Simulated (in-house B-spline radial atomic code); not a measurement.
**Mt¹⁰⁶⁺: other nuclei and constants**

Thought experiments on Mt¹⁰⁶⁺: change the nuclear charge and the speed of light, one thing at a time, and follow the levels.

Program: in-house B-spline radial atomic code version 1. Level of theory: Dirac-Hartree-Fock, average of configuration, Fermi nucleus, basis-set limit. These are calculated values, not measurements, unless marked.

## (1) Starting point

```
element       : meitnerium (Z = 109)
charge        : +106
electrons     : 3
configuration : [He] 2s1
Hamiltonian   : Dirac-Coulomb
nucleus       : Fermi, rms radius 6.020 fm
```

Outer shells as boxes (Hund's rule):

[He] 2s1
```
[He] core
2s [↑ ]
```

The boxes draw the filling by Hund's rule, which heavy ions in jj coupling don't follow; these runs average over all states of the configuration.

Input settings:

```ini
Z = 109
electrons = 3.0
configuration = [He] 2s1
hamiltonian = dirac
method = hf
spin_polarised = False
nucleus = fermi
rms_radius = 6.019619753085271
mass_number = 277
atomic_mass = 277.153525
speed_of_light = 137.035999084
```

The reference is known from an earlier run: -16488.146181 hartree (electron-nucleus part -43143.0274, recoil term 0.03263558) in all. Up to eight levels, counted from the top:

| orbital | occupation | energy (eV) | <r> (bohr) |
| --- | --- | --- | --- |
| 1s1/2 | 2 | -196644.6 | 0.01029 |
| 2s1/2 | 1 | -51090.5 | 0.04098 |

## (2) Speed of light × 1.02

Changes to the settings of step 1:

```diff
@@ -10,2 +10,2 @@
 atomic_mass = 277.153525
-speed_of_light = 137.035999084
+speed_of_light = 139.77671906568
```

From the run's result record (rounded, not every field):

```text
{
  "status": "converged",
  "iterations": 6,
  "energy [hartree]": {"total": -16296.0559793, "kinetic": 25488.8958337, "nuclear": -41939.356008, "coulomb": 252.6834937, "exact_exchange": -98.2792986036},
  "orbitals [hartree, bohr; first row names the columns]": [
    ["name", "occ", "eps", "<r>"],
    ["1s1/2", 2.0, -7145.2784364, 0.010463],
    ["2s1/2", 1.0, -1851.0949114, 0.04166]
  ],
  "sum_r [bohr^k]": {"-1": 385.2546, "1": 0.06258549, "2": 0.002438322},
  "energy_minus_base [hartree]": 192.090202
}
```

Wall time 0.05 s (1 thread, shared host).

energy_minus_base is the energy less that of the reference run.

## (3) Speed of light × 0.98

Changes to the settings of step 2:

```diff
@@ -10,2 +10,2 @@
 atomic_mass = 277.153525
-speed_of_light = 139.77671906568
+speed_of_light = 134.29527910232
```

Main fields:

```text
{
  "status": "converged",
  "iterations": 6,
  "energy [hartree]": {"total": -16702.2051457, "kinetic": 27656.4222073, "nuclear": -44519.6183791, "coulomb": 263.647568357, "exact_exchange": -102.656542375},
  "orbitals [hartree, bohr; first row names the columns]": [
    ["name", "occ", "eps", "<r>"],
    ["1s1/2", 2.0, -7317.057148, 0.010108],
    ["2s1/2", 1.0, -1907.0998237, 0.040249]
  ],
  "sum_r [bohr^k]": {"-1": 409.0924, "1": 0.06046431, "2": 0.002290816},
  "energy_minus_base [hartree]": -214.058964
}
```

Wall time 0.05 s (1 thread, shared host).

## (4) Speed of light × 3

Changes to the settings of step 3:

```diff
@@ -10,2 +10,2 @@
 atomic_mass = 277.153525
-speed_of_light = 134.29527910232
+speed_of_light = 411.107997252
```

Main fields:

```text
{
  "status": "converged",
  "iterations": 6,
  "energy [hartree]": {"total": -13498.564593, "kinetic": 14001.9142634, "nuclear": -27614.4252626, "coulomb": 186.158656634, "exact_exchange": -72.2122504872},
  "orbitals [hartree, bohr; first row names the columns]": [
    ["name", "occ", "eps", "<r>"],
    ["1s1/2", 2.0, -5955.1630424, 0.013488],
    ["2s1/2", 1.0, -1474.2921021, 0.054262]
  ],
  "sum_r [bohr^k]": {"-1": 253.3749, "1": 0.08123823, "2": 0.00393695},
  "energy_minus_base [hartree]": 2989.58159
}
```

Run time: 0.05 s. Hardware: 1 thread, shared host.

## (5) Speed of light × 100

Changes to the settings of step 4:

```diff
@@ -10,2 +10,2 @@
 atomic_mass = 277.153525
-speed_of_light = 411.107997252
+speed_of_light = 13703.5999084
```

Main fields:

```text
{
  "status": "converged",
  "iterations": 5,
  "energy [hartree]": {"total": -13252.6935477, "kinetic": 13248.1444481, "nuclear": -26611.5967891, "coulomb": 180.979164261, "exact_exchange": -70.2203709501},
  "orbitals [hartree, bohr; first row names the columns]": [
    ["name", "occ", "eps", "<r>"],
    ["1s1/2", 2.0, -5850.0210775, 0.013814],
    ["2s1/2", 1.0, -1441.8925995, 0.055685]
  ],
  "sum_r [bohr^k]": {"-1": 244.166, "1": 0.08331307, "2": 0.004126363},
  "energy_minus_base [hartree]": 3235.45263
}
```

Wall time 0.05 s (1 thread, shared host).

## (6) Nuclear charge +0.1

Changes to the settings of step 5:

```diff
@@ -1,2 +1,2 @@
-Z = 109
+Z = 109.1
 electrons = 3.0
@@ -10,2 +10,2 @@
 atomic_mass = 277.153525
-speed_of_light = 13703.5999084
+speed_of_light = 137.035999084
```

Main fields:

```text
{
  "status": "converged",
  "iterations": 6,
  "energy [hartree]": {"total": -16527.7718151, "kinetic": 26595.020062, "nuclear": -43280.5824392, "coulomb": 258.311385815, "exact_exchange": -100.520823686},
  "orbitals [hartree, bohr; first row names the columns]": [
    ["name", "occ", "eps", "<r>"],
    ["1s1/2", 2.0, -7243.8301905, 0.010275],
    ["2s1/2", 1.0, -1882.3208719, 0.040912]
  ],
  "sum_r [bohr^k]": {"-1": 397.2743, "1": 0.061462, "2": 0.002359194},
  "energy_minus_base [hartree]": -39.6256338
}
```

Run time: 0.05 s. Hardware: 1 thread, shared host.

## (7) Nuclear charge +0.5

Changes to the settings of step 6:

```diff
@@ -1,2 +1,2 @@
-Z = 109.1
+Z = 109.5
 electrons = 3.0
```

Main fields:

```text
{
  "status": "converged",
  "iterations": 6,
  "energy [hartree]": {"total": -16687.177159, "kinetic": 26989.9426981, "nuclear": -43836.1000815, "coulomb": 260.274093625, "exact_exchange": -101.293869206},
  "orbitals [hartree, bohr; first row names the columns]": [
    ["name", "occ", "eps", "<r>"],
    ["1s1/2", 2.0, -7313.3200305, 0.010205],
    ["2s1/2", 1.0, -1901.5568736, 0.040632]
  ],
  "sum_r [bohr^k]": {"-1": 400.9184, "1": 0.06104193, "2": 0.002328416},
  "energy_minus_base [hartree]": -199.030978
}
```

Run time: 0.05 s. Hardware: 1 thread, shared host.

## (8) Results

All values are changes from the reference run; energy changes under 4e-04 eV count as noise.

| change | Δ total energy (eV) | Δ 1s1/2 level (eV) | Δ 2s1/2 level (eV) |
| --- | --- | --- | --- |
| speed of light × 1.02 | +5227 | +2212 | +719.7 |
| speed of light × 0.98 | -5825 | -2463 | -804.3 |
| speed of light × 3 | +8.135e+04 | +3.46e+04 | +1.097e+04 |
| speed of light × 100 | +8.804e+04 | +3.746e+04 | +1.185e+04 |
| nuclear charge +0.1 | -1078 | -470.1 | -130 |
| nuclear charge +0.5 | -5416 | -2361 | -653.5 |

**Reading.** The largest shift, +8.804e+04 eV, belongs to the run "speed of light × 100". With the speed of light a hundred times larger relativity all but vanishes, so that run measures the relativistic lowering of the energy: 88041 eV. Adding 0.1 to the nuclear charge changes the energy by -39.626 hartree; 0.1 times the Hellmann-Feynman slope (electron-nucleus energy over Z) gives -39.581 hartree to first order.
